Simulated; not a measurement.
# TlBr: a listed cell, distorted in several ways

Program: an electronic-structure code. Level of theory: DFT PBE, scalar-relativistic, plane waves, PAW. These are calculated values, not measurements.

### Step 1. The starting structure

Symmetry: Fm-3m, No. 225, cubic system. The conventional cell has a = 6.684 Å, b = 6.684 Å, c = 6.684 Å, α = 90.00°, β = 90.00°, γ = 90.00°. Around Tl (site symmetry m-3m) lie 6 Br at 3.34 Å. Around Br (site symmetry m-3m) lie 6 Tl at 3.34 Å.

As a file:

```cif
data_structure
_symmetry_space_group_name_H-M 'Fm-3m'
_symmetry_Int_Tables_number 225
_cell_length_a 6.6841
_cell_length_b 6.6841
_cell_length_c 6.6841
_cell_angle_alpha 90.000
_cell_angle_beta 90.000
_cell_angle_gamma 90.000
_cell_volume 298.62
loop_
_atom_site_label
_atom_site_type_symbol
_atom_site_symmetry_multiplicity
_atom_site_Wyckoff_symbol
_atom_site_fract_x
_atom_site_fract_y
_atom_site_fract_z
_atom_site_occupancy
Tl1 Tl 4 a 0.00000 0.00000 0.00000 1
Br1 Br 4 b 0.50000 0.00000 0.00000 1
```

The structure comes from the Materials Project (structure only).

### Step 2. Another functional, on a distorted cell: PBEsol

What differs from the listed cell: strain xx, yy, zz, yz, xz, xy = +4.1, +4.1, +4.1, +0.0, +0.0, +0.0 %.

Contents of input.yaml:

```yaml
crystal:
  lattice:
    - [0.0, 3.4789317941, 3.4789317941]
    - [3.4789317941, 0.0, 3.4789317941]
    - [3.4789317941, 3.4789317941, 0.0]
  atoms:
    - { symbol: Tl, position: [0.0, 0.0, 0.0] }
    - { symbol: Br, position: [0.5, 0.5, 0.5] }
basis:
  ecutwfc: 420
kpoints:
  mp_grid: { grid: [8, 8, 8] }
hamiltonian:
  xc: pbesol
scf:
  occupations: { method: gaussian, width: 0.02 }
output:
  forces: true
  stress: true
  eigenvalues: true
```

On the command line:

```bash
dft run input.yaml --threads 1 --pin off --max-ram 1331MiB --backend cpu --events-out ev --progress --plain --runs-dir out
```

**Question.** How long does this run take on 1 thread of an x86-64 CPU, shared host, and how much memory does it need?

About 3.9 s, with a peak of 0.37 GiB.
